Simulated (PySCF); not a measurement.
# CH₆GeOSi: core binding energies at several levels of theory, part 2 of 3

PySCF 2.14.0. Atoms count from 0. Earlier steps stand in the parts before.

### 5 X-ray photoelectron lines: PBE0, X2C

The job: settings as JSON, then the geometry in Å.

```
{"job": {"kind": "xps", "xc": "PBE0"}, "charge": 0, "multiplicity": 1}
O      1.398289    -1.755351    -0.187111
C      1.758428    -0.604974    -0.225115
Si     0.485535     0.848923    -0.064306
Ge    -1.626986    -0.209181     0.205750
H      2.850908    -0.366440    -0.357796
H      0.578686     1.697292    -1.294586
H      0.879500     1.697685     1.104722
H     -1.921111    -1.092924    -1.016547
H     -1.606793    -1.076632     1.474385
H     -2.745985     0.840856     0.339579
```

Method: delta-SCF UKS PBE0, pcX-2 on the ionised atom, pcseg-1 elsewhere, spin-free X2C.

What it wrote:

```text
ground state, core basis on atom 0 (O), 134 functions
  cycle   1  E = -2500.39146707  |g| = 7.42e-01
  cycle   2  E = -2499.92203560  |g| = 1.70e+00
  cycle   3  E = -2500.50001712  |g| = 4.17e-02
  cycle   4  E = -2500.50033006  |g| = 2.70e-02
  cycle   5  E = -2500.50051472  |g| = 7.19e-03
  cycle   6  E = -2500.50052476  |g| = 1.90e-03
  cycle   7  E = -2500.50052704  |g| = 5.53e-04
  cycle   8  E = -2500.50052652  |g| = 7.92e-05
  E(ground) = -2500.50332951 Eh
hole in O 1s of atom 0
  cycle   1  E = -2479.90581191  |g| = 2.23e+00
  cycle   2  E = -2478.76039621  |g| = 2.27e+00
  cycle   3  E = -2480.44378082  |g| = 6.67e-01
  cycle   4  E = -2480.70034316  |g| = 2.95e-01
  cycle   5  E = -2480.73382485  |g| = 9.68e-02
  cycle   6  E = -2480.73772294  |g| = 1.78e-02
  cycle   7  E = -2480.73794158  |g| = 3.47e-03
  cycle   8  E = -2480.73795054  |g| = 9.35e-04
  cycle   9  E = -2480.73795284  |g| = 2.98e-04
  E(ion) = -2480.74086293 Eh   <S^2> = 0.7617   hole on atom = 1.000   binding energy = 537.764 eV
ground state, core basis on atom 1 (C), 134 functions
  cycle   1  E = -2500.47638790  |g| = 8.20e-02
  cycle   2  E = -2500.47416304  |g| = 1.23e-01
  cycle   3  E = -2500.47691460  |g| = 2.52e-02
  cycle   4  E = -2500.47703865  |g| = 1.67e-03
  cycle   5  E = -2500.47703920  |g| = 2.58e-04
  E(ground) = -2500.47989165 Eh
hole in C 1s of atom 1
  cycle   1  E = -2489.16044624  |g| = 1.50e+00
  cycle   2  E = -2487.00687088  |g| = 2.15e+00
  cycle   3  E = -2489.44874596  |g| = 6.49e-01
  cycle   4  E = -2489.62824494  |g| = 4.68e-01
  cycle   5  E = -2489.70175205  |g| = 1.80e-01
  cycle   6  E = -2489.71459597  |g| = 2.41e-02
  cycle   7  E = -2489.71500332  |g| = 8.46e-03
  cycle   8  E = -2489.71516326  |g| = 5.14e-03
  cycle   9  E = -2489.71531119  |g| = 3.03e-03
  cycle  10  E = -2489.71536993  |g| = 1.26e-03
  cycle  11  E = -2489.71537250  |g| = 2.50e-04
  E(ion) = -2489.71831517 Eh   <S^2> = 0.8105   hole on atom = 1.000   binding energy = 292.837 eV
ground state, core basis on atom 2 (Si), 145 functions
  cycle   1  E = -2500.53655439  |g| = 2.08e-01
  cycle   2  E = -2500.53658125  |g| = 2.67e-02
  cycle   3  E = -2500.53653286  |g| = 2.79e-02
  cycle   4  E = -2500.53666896  |g| = 1.07e-02
  cycle   5  E = -2500.53669056  |g| = 1.20e-03
  cycle   6  E = -2500.53668813  |g| = 1.11e-04
  E(ground) = -2500.53967542 Eh
hole in Si 1s of atom 2
  cycle   1  E = -2431.66630663  |g| = 4.39e+00
  cycle   2  E = -2431.88263455  |g| = 2.02e+00
  cycle   3  E = -2432.33423429  |g| = 9.20e-01
  cycle   4  E = -2432.63399478  |g| = 5.66e-01
  cycle   5  E = -2432.74924590  |g| = 1.50e-01
  cycle   6  E = -2432.76050903  |g| = 2.17e-02
  cycle   7  E = -2432.76076590  |g| = 8.44e-03
  cycle   8  E = -2432.76080554  |g| = 9.41e-04
  cycle   9  E = -2432.76080711  |g| = 2.97e-04
  E(ion) = -2432.76378340 Eh   <S^2> = 0.7522   hole on atom = 1.000   binding energy = 1844.276 eV
hole in Si 2p of atom 2
  cycle   1  E = -2496.27583310  |g| = 1.22e+00
  cycle   2  E = -2496.17408006  |g| = 1.08e+00
  cycle   3  E = -2496.52960599  |g| = 4.49e-01
  cycle   4  E = -2496.60734657  |g| = 1.62e-01
  cycle   5  E = -2496.61666611  |g| = 4.21e-02
  cycle   6  E = -2496.61772716  |g| = 8.10e-03
  cycle   7  E = -2496.61776329  |g| = 1.32e-03
  cycle   8  E = -2496.61776520  |g| = 4.83e-04
  E(ion) = -2496.62069140 Eh   <S^2> = 0.7541   hole on atom = 1.002   binding energy = 106.641 eV
  2p3/2 = 106.427 eV   2p1/2 = 107.043 eV
```

It took 24 s on 1 thread of Arm Neoverse V2, shared host; peak memory 0.53 GiB.

The holes in one table. −ε is the ground-state orbital energy:

```csv
hole,stands for,environment,ΔSCF (eV; 2p as the shell's mean),−ε (eV),⟨S²⟩
O1s on O0,O0,carbonyl oxygen,537.76,523.6,0.762
C1s on C1,C1,carbonyl carbon,292.84,281.0,0.810
Si1s on Si2,Si2,"silicon bonded to C, Ge, 2 H",1844.28,1807.0,0.752
Si2p on Si2,Si2,"silicon bonded to C, Ge, 2 H",106.63,99.9,0.754
```

With the spin-orbit splitting: Si2 2p3/2 106.43, 2p1/2 107.04 eV. The table gives each 2p level as the mean over the whole 2p shell (two parts 2p3/2, one part 2p1/2), which differs a little from the single hole in the log.

### 6 X-ray photoelectron lines: PBE, X2C

The job, as its differences from that of step 5:

```diff
@@ -1,2 +1,2 @@
-{"job": {"kind": "xps", "xc": "PBE0"}, "charge": 0, "multiplicity": 1}
+{"job": {"kind": "xps", "xc": "PBE"}, "charge": 0, "multiplicity": 1}
 O      1.398289    -1.755351    -0.187111
```

With the program's defaults for keys left out, this is: delta-SCF UKS PBE, pcX-2 on the ionised atom, pcseg-1 elsewhere, spin-free X2C.

What it wrote:

```text
ground state, core basis on atom 0 (O), 134 functions
  cycle   1  E = -2500.30742862  |g| = 8.01e-01
  cycle   2  E = -2499.06490544  |g| = 2.45e+00
  cycle   3  E = -2500.42441387  |g| = 1.20e-01
  cycle   4  E = -2500.42706951  |g| = 8.13e-02
  cycle   5  E = -2500.42901123  |g| = 1.90e-02
  cycle   6  E = -2500.42911793  |g| = 4.85e-03
  cycle   7  E = -2500.42912243  |g| = 1.41e-03
  cycle   8  E = -2500.42912323  |g| = 2.86e-04
  E(ground) = -2500.43300998 Eh
hole in O 1s of atom 0
  cycle   1  E = -2479.84296353  |g| = 2.24e+00
  cycle   2  E = -2477.95578376  |g| = 2.66e+00
  cycle   3  E = -2480.18229064  |g| = 8.22e-01
  cycle   4  E = -2479.60884052  |g| = 1.02e+00
  cycle   5  E = -2480.61341309  |g| = 2.94e-01
  cycle   6  E = -2480.66020306  |g| = 1.44e-01
  cycle   7  E = -2480.67532812  |g| = 2.90e-02
  cycle   8  E = -2480.67575053  |g| = 1.78e-02
  cycle   9  E = -2480.67597333  |g| = 4.41e-03
  cycle  10  E = -2480.67598916  |g| = 7.14e-04
  cycle  11  E = -2480.67598960  |g| = 1.83e-04
  E(ion) = -2480.68001233 Eh   <S^2> = 0.7596   hole on atom = 1.000   binding energy = 537.506 eV
ground state, core basis on atom 1 (C), 134 functions
  cycle   1  E = -2500.40442854  |g| = 9.73e-02
  cycle   2  E = -2500.39731076  |g| = 2.01e-01
  cycle   3  E = -2500.40483429  |g| = 4.66e-02
  cycle   4  E = -2500.40525178  |g| = 7.83e-03
  cycle   5  E = -2500.40527200  |g| = 7.00e-04
  cycle   6  E = -2500.40527387  |g| = 1.61e-04
  E(ground) = -2500.40922157 Eh
hole in C 1s of atom 1
  cycle   1  E = -2489.10558401  |g| = 1.51e+00
  cycle   2  E = -2486.19040369  |g| = 2.53e+00
  cycle   3  E = -2489.29624356  |g| = 7.59e-01
  cycle   4  E = -2489.17531954  |g| = 9.19e-01
  cycle   5  E = -2489.61530075  |g| = 2.85e-01
  cycle   6  E = -2489.65248229  |g| = 1.11e-01
  cycle   7  E = -2489.66275543  |g| = 2.91e-02
  cycle   8  E = -2489.66303518  |g| = 1.87e-02
  cycle   9  E = -2489.66333851  |g| = 2.19e-03
  cycle  10  E = -2489.66334120  |g| = 1.00e-03
  cycle  11  E = -2489.66334336  |g| = 4.74e-04
  E(ion) = -2489.66741002 Eh   <S^2> = 0.7849   hole on atom = 1.000   binding energy = 292.300 eV
ground state, core basis on atom 2 (Si), 145 functions
  cycle   1  E = -2500.46574071  |g| = 2.66e-01
  cycle   2  E = -2500.46561524  |g| = 4.65e-02
  cycle   3  E = -2500.46466314  |g| = 7.90e-02
  cycle   4  E = -2500.46574887  |g| = 3.08e-02
  cycle   5  E = -2500.46592808  |g| = 4.26e-03
  cycle   6  E = -2500.46593564  |g| = 5.47e-04
  cycle   7  E = -2500.46593399  |g| = 1.38e-04
  E(ground) = -2500.47005481 Eh
hole in Si 1s of atom 2
  cycle   1  E = -2431.63045071  |g| = 4.42e+00
  cycle   2  E = -2430.79394744  |g| = 2.67e+00
  cycle   3  E = -2431.15116185  |g| = 1.66e+00
  cycle   4  E = -2432.40766771  |g| = 8.95e-01
  cycle   5  E = -2432.62436822  |g| = 4.61e-01
  cycle   6  E = -2432.72904079  |g| = 9.00e-02
  cycle   7  E = -2432.73293114  |g| = 4.27e-02
  cycle   8  E = -2432.73408308  |g| = 6.66e-03
  cycle   9  E = -2432.73410548  |g| = 1.66e-03
  cycle  10  E = -2432.73411123  |g| = 3.72e-04
  E(ion) = -2432.73822188 Eh   <S^2> = 0.7516   hole on atom = 1.000   binding energy = 1843.077 eV
hole in Si 2p of atom 2
  cycle   1  E = -2496.21588922  |g| = 1.23e+00
  cycle   2  E = -2495.39042672  |g| = 1.65e+00
  cycle   3  E = -2496.21985418  |g| = 8.67e-01
  cycle   4  E = -2496.52279879  |g| = 3.03e-01
  cycle   5  E = -2496.54984126  |g| = 1.30e-01
  cycle   6  E = -2496.56056863  |g| = 3.32e-02
  cycle   7  E = -2496.56114662  |g| = 8.67e-03
  cycle   8  E = -2496.56118308  |g| = 1.75e-03
  cycle   9  E = -2496.56118583  |g| = 3.82e-04
  E(ion) = -2496.56523146 Eh   <S^2> = 0.7525   hole on atom = 1.002   binding energy = 106.256 eV
  2p3/2 = 106.038 eV   2p1/2 = 106.661 eV
```

Wall time 11 s (1 thread of Arm Neoverse V2, shared host); peak memory 0.53 GiB.

The holes in one table. −ε is the ground-state orbital energy:

```csv
hole,stands for,environment,ΔSCF (eV; 2p as the shell's mean),−ε (eV),⟨S²⟩
O1s on O0,O0,carbonyl oxygen,537.51,511.2,0.760
C1s on C1,C1,carbonyl carbon,292.30,271.6,0.785
Si1s on Si2,Si2,"silicon bonded to C, Ge, 2 H",1843.08,1783.8,0.752
Si2p on Si2,Si2,"silicon bonded to C, Ge, 2 H",106.25,94.4,0.753
```

With the spin-orbit splitting: Si2 2p3/2 106.04, 2p1/2 106.66 eV. The table gives each 2p level as the mean over the whole 2p shell (two parts 2p3/2, one part 2p1/2), which differs a little from the single hole in the log.

### 7 Core holes by ΔSCF: HF, X2C

The job, as its differences from that of step 6:

```diff
@@ -1,2 +1,2 @@
-{"job": {"kind": "xps", "xc": "PBE"}, "charge": 0, "multiplicity": 1}
+{"job": {"kind": "xps", "xc": "HF"}, "charge": 0, "multiplicity": 1}
 O      1.398289    -1.755351    -0.187111
```

Level: delta-SCF UKS HF, pcX-2 on the ionised atom, pcseg-1 elsewhere, spin-free X2C.

What it wrote:

```text
ground state, core basis on atom 0 (O), 134 functions
  cycle   1  E = -2497.92358657  |g| = 7.12e-01
  cycle   2  E = -2497.98929804  |g| = 6.20e-01
  cycle   3  E = -2498.05700380  |g| = 6.16e-02
  cycle   4  E = -2498.05913505  |g| = 2.22e-02
  cycle   5  E = -2498.05941542  |g| = 8.72e-03
  cycle   6  E = -2498.05947370  |g| = 3.65e-03
  cycle   7  E = -2498.05948153  |g| = 1.01e-03
  cycle   8  E = -2498.05948219  |g| = 1.90e-04
  E(ground) = -2498.05948219 Eh
hole in O 1s of atom 0
  cycle   1  E = -2477.46820392  |g| = 2.19e+00
  cycle   2  E = -2477.97565112  |g| = 1.22e+00
  cycle   3  E = -2478.29756724  |g| = 1.17e-01
  cycle   4  E = -2478.30302976  |g| = 3.16e-02
  cycle   5  E = -2478.30379874  |g| = 1.53e-02
  cycle   6  E = -2478.30414516  |g| = 5.11e-03
  cycle   7  E = -2478.30419187  |g| = 2.38e-03
  cycle   8  E = -2478.30420444  |g| = 7.93e-04
  cycle   9  E = -2478.30420598  |g| = 1.57e-04
  E(ion) = -2478.30420598 Eh   <S^2> = 0.7755   hole on atom = 1.000   binding energy = 537.568 eV
ground state, core basis on atom 1 (C), 134 functions
  cycle   1  E = -2498.03616867  |g| = 4.52e-02
  cycle   2  E = -2498.03635416  |g| = 3.02e-02
  cycle   3  E = -2498.03651310  |g| = 4.44e-03
  cycle   4  E = -2498.03651807  |g| = 5.55e-04
  cycle   5  E = -2498.03651831  |g| = 1.75e-04
  E(ground) = -2498.03651831 Eh
hole in C 1s of atom 1
  cycle   1  E = -2486.70077598  |g| = 1.48e+00
  cycle   2  E = -2486.96915002  |g| = 9.32e-01
  cycle   3  E = -2487.22906249  |g| = 2.38e-01
  cycle   4  E = -2487.24993238  |g| = 6.97e-02
  cycle   5  E = -2487.25288464  |g| = 2.97e-02
  cycle   6  E = -2487.25532545  |g| = 2.89e-02
  cycle   7  E = -2487.25554398  |g| = 2.90e-02
  cycle   8  E = -2487.24721203  |g| = 1.73e-02
  cycle   9  E = -2487.24609490  |g| = 9.65e-03
  cycle  10  E = -2487.24508827  |g| = 7.05e-03
[... 30 cycles left out ...]
  cycle  41  E = -2487.24440523  |g| = 5.57e-03
  cycle  42  E = -2487.24463197  |g| = 4.87e-03
  cycle  43  E = -2487.24465941  |g| = 4.80e-03
  cycle  44  E = -2487.24525189  |g| = 5.01e-03
  cycle  45  E = -2487.24452308  |g| = 5.21e-03
  cycle  46  E = -2487.24464855  |g| = 4.86e-03
  cycle  47  E = -2487.24463630  |g| = 4.88e-03
  cycle  48  E = -2487.24471627  |g| = 4.71e-03
  cycle  49  E = -2487.24469609  |g| = 4.75e-03
  cycle  50  E = -2487.24489016  |g| = 4.53e-03
hole again with damping 0.5
  cycle   1  E = -2486.70077598  |g| = 1.48e+00
  cycle   2  E = -2486.96915002  |g| = 9.32e-01
  cycle   3  E = -2487.24450854  |g| = 1.14e-01
  cycle   4  E = -2487.24953524  |g| = 5.43e-02
  cycle   5  E = -2487.25115061  |g| = 3.80e-02
  cycle   6  E = -2487.25328951  |g| = 2.93e-02
  cycle   7  E = -2487.25541790  |g| = 2.92e-02
  cycle   8  E = -2487.25659222  |g| = 2.98e-02
  cycle   9  E = -2487.24951142  |g| = 2.22e-02
  cycle  10  E = -2487.24579745  |g| = 1.46e-02
[... 60 cycles left out ...]
  cycle  71  E = -2487.24562320  |g| = 6.31e-03
  cycle  72  E = -2487.24514927  |g| = 4.82e-03
  cycle  73  E = -2487.24564198  |g| = 6.38e-03
  cycle  74  E = -2487.24568389  |g| = 6.54e-03
  cycle  75  E = -2487.24564873  |g| = 6.39e-03
  cycle  76  E = -2487.24568518  |g| = 6.53e-03
  cycle  77  E = -2487.24590134  |g| = 7.40e-03
  cycle  78  E = -2487.24472814  |g| = 5.29e-03
  cycle  79  E = -2487.24475007  |g| = 5.24e-03
  cycle  80  E = -2487.24448044  |g| = 5.47e-03
hole again, all orbitals by overlap
  cycle   1  E = -2486.70077598  |g| = 1.48e+00
  cycle   2  E = -2486.96915002  |g| = 9.32e-01
  cycle   3  E = -2487.24450854  |g| = 1.14e-01
  cycle   4  E = -2487.24953524  |g| = 5.43e-02
  cycle   5  E = -2487.25115061  |g| = 3.80e-02
  cycle   6  E = -2487.25328951  |g| = 2.93e-02
  cycle   7  E = -2487.25541790  |g| = 2.92e-02
  cycle   8  E = -2487.25659222  |g| = 2.98e-02
  cycle   9  E = -2487.24951142  |g| = 2.22e-02
  cycle  10  E = -2487.24579745  |g| = 1.46e-02
[... 60 cycles left out ...]
  cycle  71  E = -2487.24562320  |g| = 6.31e-03
  cycle  72  E = -2487.24514927  |g| = 4.82e-03
  cycle  73  E = -2487.24564198  |g| = 6.38e-03
  cycle  74  E = -2487.24568389  |g| = 6.54e-03
  cycle  75  E = -2487.24564873  |g| = 6.39e-03
  cycle  76  E = -2487.24568518  |g| = 6.53e-03
  cycle  77  E = -2487.24590134  |g| = 7.40e-03
  cycle  78  E = -2487.24472814  |g| = 5.29e-03
  cycle  79  E = -2487.24475007  |g| = 5.24e-03
  cycle  80  E = -2487.24448044  |g| = 5.47e-03
  E(ion) = -2487.24448044 Eh   <S^2> = 0.8343   hole on atom = 1.000   binding energy = 293.666 eV
ground state, core basis on atom 2 (Si), 145 functions
  cycle   1  E = -2498.09634094  |g| = 7.25e-02
  cycle   2  E = -2498.09652397  |g| = 7.03e-03
  cycle   3  E = -2498.09653428  |g| = 2.03e-03
  cycle   4  E = -2498.09653565  |g| = 6.21e-04
  cycle   5  E = -2498.09653587  |g| = 1.72e-04
  E(ground) = -2498.09653587 Eh
hole in Si 1s of atom 2
  cycle   1  E = -2429.13616672  |g| = 4.32e+00
  cycle   2  E = -2430.08149109  |g| = 1.04e+00
  cycle   3  E = -2430.19774589  |g| = 1.25e-01
  cycle   4  E = -2430.20182881  |g| = 6.43e-02
  cycle   5  E = -2430.20339912  |g| = 9.67e-03
  cycle   6  E = -2430.20346950  |g| = 3.50e-03
  cycle   7  E = -2430.20349353  |g| = 1.97e-03
  cycle   8  E = -2430.20350553  |g| = 1.09e-03
  cycle   9  E = -2430.20351013  |g| = 5.51e-04
  cycle  10  E = -2430.20351136  |g| = 3.95e-04
  E(ion) = -2430.20351136 Eh   <S^2> = 0.7558   hole on atom = 1.000   binding energy = 1847.463 eV
hole in Si 2p of atom 2
  cycle   1  E = -2493.84693840  |g| = 1.21e+00
  cycle   2  E = -2494.13882382  |g| = 4.28e-01
  cycle   3  E = -2494.17818198  |g| = 6.45e-02
  cycle   4  E = -2494.17953592  |g| = 3.72e-02
  cycle   5  E = -2494.18016210  |g| = 7.54e-03
  cycle   6  E = -2494.18026072  |g| = 4.03e-03
  cycle   7  E = -2494.18030569  |g| = 1.99e-03
  cycle   8  E = -2494.18031954  |g| = 9.44e-04
  cycle   9  E = -2494.18032255  |g| = 5.97e-04
  cycle  10  E = -2494.18032392  |g| = 5.16e-04
  cycle  11  E = -2494.18032503  |g| = 5.04e-04
  cycle  12  E = -2494.18032604  |g| = 5.03e-04
  cycle  13  E = -2494.18032639  |g| = 5.03e-04
  cycle  14  E = -2494.18032019  |g| = 4.94e-04
  E(ion) = -2494.18032019 Eh   <S^2> = 0.7646   hole on atom = 1.002   binding energy = 106.566 eV
  2p3/2 = 106.363 eV   2p1/2 = 106.957 eV
```

Wall time 61 s (1 thread of Arm Neoverse V2, shared host); peak memory 0.54 GiB.

Why it failed: The run did not converge. Numbers from the part that failed are no properties of the molecule.

(Part 2 of 3 ends here.)
